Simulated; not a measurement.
# InP: the cost of one run

Method: DFT PBE+D3(BJ), scalar-relativistic, plane waves, PAW.

3 further runs of the same task are left out: 3 set aside as unsound or not needed.

**1. The structure to begin with**

Symmetry: P3m1, No. 156, trigonal system. The conventional cell has a = 4.203 Å, b = 4.203 Å, c = 28.000 Å, α = 90.00°, β = 90.00°, γ = 120.00°. Around In (site symmetry 3m) lie 3 P at 2.48 Å. Around P (site symmetry 3m) lie 3 In at 2.48 Å.

As a file:

```cif
data_structure
_symmetry_space_group_name_H-M 'P3m1'
_symmetry_Int_Tables_number 156
_cell_length_a 4.2028
_cell_length_b 4.2028
_cell_length_c 28.0000
_cell_angle_alpha 90.000
_cell_angle_beta 90.000
_cell_angle_gamma 120.000
_cell_volume 428.31
loop_
_atom_site_label
_atom_site_type_symbol
_atom_site_symmetry_multiplicity
_atom_site_Wyckoff_symbol
_atom_site_fract_x
_atom_site_fract_y
_atom_site_fract_z
_atom_site_occupancy
In1 In 1 b 0.33333 0.66667 0.50900 1
P1 P 1 c 0.66667 0.33333 0.49100 1
```

This sheet was relaxed beforehand with the same method; its gap on the mesh is 1.14 eV.

**4. Setting up the map**

Atoms count from 1 in the order of the input.

The upper layer of a bilayer is slid over the lower one; relaxed at each slide: the heights of all atoms; the origin of the map has P4 above In1.

The axes are (1) slide of the upper layer along the first cell vector, from P4 above In1: 6 values from 0.000 to 0.833, periodic; (2) slide of the upper layer along the second cell vector, from P4 above In1: 6 values from 0.000 to 0.833, periodic.

Relaxed at each point: the heights of all atoms. Points are written as (first, second).

The two vectors of the plane (Å): (4.203, 0.000, 0.000); (-2.101, 3.640, 0.000).

(The set-up runs are not shown.)

**5. Grid point (0/6, 0/6) of the map's two axes**

The input, input.yaml:

```yaml
crystal:
  lattice:
    - [4.2027848238, 0.0, 0.0]
    - [-2.1013924119, 3.6397184241, 0.0]
    - [0.0, 0.0, 18.5084755159]
  atoms:
    - { symbol: In, position: [0.3333333333, 0.6666666667, 0.2703754695] }
    - { symbol: P, position: [0.6666666667, 0.3333333333, 0.2431318558] }
    - { symbol: In, position: [0.6666666667, 0.3333333333, 0.5171671491] }
    - { symbol: P, position: [0.3333333333, 0.6666666667, 0.4899235353] }
basis:
  ecutwfc: 420
kpoints:
  mp_grid: { grid: [9, 9, 1] }
hamiltonian:
  xc: pbe
  pseudopotentials: { kind: paw, paw: { folder: soft_1 } }
  dispersion: d3bj
scf:
  occupations: { method: gaussian, width: 0.05 }
output:
  forces: true
  eigenvalues: true
relax:
  adjacent_minimum: "off"
  f_tol: 0.003
  max_steps: 20
  constraints: [{ site: 1 }, { sites: [0, 2, 3], fix: xy }]
efield:
  axis: 3
  dipole_correction: true
  ramp_width: 0.04
```

Started as:

```bash
$ dft run input.yaml --threads 1 --pin off --max-ram 3072MiB --backend cpu --events-out ev --progress --plain --runs-dir out
```

What time and memory should one allow on 1 thread of Arm Neoverse V2, shared host?

About 1.9 min, with a peak of 0.42 GiB.
